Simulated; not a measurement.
**Ti3Sn: Si on the Sn sites**

Method: DFT PBE, scalar-relativistic, plane waves, PAW.

### Step 1. The system as given

The structure is orthorhombic, space group Cmcm (No. 63). Conventional cell: a = 5.776 Å, b = 10.511 Å, c = 4.750 Å, α = 90.00°, β = 90.00°, γ = 90.00°. Ti (site symmetry m2m) is surrounded by 4 Sn at 2.89 Å and 8 Ti at 2.96 to 3.02 Å. Ti (site symmetry m) is surrounded by 8 Ti at 2.79 to 3.02 Å and 4 Sn at 2.94 to 3.06 Å. Sn (site symmetry m2m) is surrounded by 12 Ti at 2.89 to 3.06 Å.

Structure file:

```cif
data_structure
_symmetry_space_group_name_H-M 'P 1'
_symmetry_Int_Tables_number 1
_cell_length_a 5.9965
_cell_length_b 5.9965
_cell_length_c 4.7500
_cell_angle_alpha 90.000
_cell_angle_beta 90.000
_cell_angle_gamma 122.423
_cell_volume 144.17
loop_
_atom_site_label
_atom_site_type_symbol
_atom_site_fract_x
_atom_site_fract_y
_atom_site_fract_z
_atom_site_occupancy
Ti1 Ti 0.17666 0.82334 0.75000 1
Ti2 Ti 0.82334 0.17666 0.25000 1
Ti3 Ti 0.16767 0.31499 0.75000 1
Ti4 Ti 0.31499 0.16767 0.25000 1
Ti5 Ti 0.83233 0.68501 0.25000 1
Ti6 Ti 0.68501 0.83233 0.75000 1
Sn1 Sn 0.66736 0.33264 0.75000 1
Sn2 Sn 0.33264 0.66736 0.25000 1
```

It goes back to a database entry, which need not be the stable form.

It is the result of an earlier relaxation at this level (volume 18.02 Å³/atom; gap on the mesh: none (metal)).

(A quick probe on a coarse mesh, which set the mesh and smearing, is not shown.)

### Step 3. Coarse relaxation (Ti3Si, the other end member)

The input, input.yaml:

```yaml
crystal:
  lattice:
    - [2.7974548747, -5.0909600909, 0.0]
    - [2.7974548747, 5.0909600909, 0.0]
    - [0.0, 0.0, 4.6013929958]
  atoms:
    - { symbol: Ti, position: [0.1766633258, 0.8233366742, 0.75] }
    - { symbol: Ti, position: [0.8233366742, 0.1766633258, 0.25] }
    - { symbol: Ti, position: [0.1676726714, 0.3149880144, 0.75] }
    - { symbol: Ti, position: [0.3149880144, 0.1676726714, 0.25] }
    - { symbol: Ti, position: [0.8323273286, 0.6850119856, 0.25] }
    - { symbol: Ti, position: [0.6850119856, 0.8323273286, 0.75] }
    - { symbol: Si, position: [0.667355085, 0.332644915, 0.75] }
    - { symbol: Si, position: [0.332644915, 0.667355085, 0.25] }
basis:
  ecutwfc: 420
kpoints:
  mp_grid: { grid: [4, 4, 4] }
hamiltonian:
  xc: pbe
scf:
  occupations: { method: gaussian, width: 0.1 }
output:
  forces: true
  stress: true
  eigenvalues: true
relax:
  adjacent_minimum: "off"
  f_tol: 0.05
  max_steps: 60
  cell: { stress_tol: 0.5 }
```

Q: Estimate wall time and peak memory on 2 threads of an x86-64 CPU, shared host.

About 34 s, with a peak of 0.56 GiB.
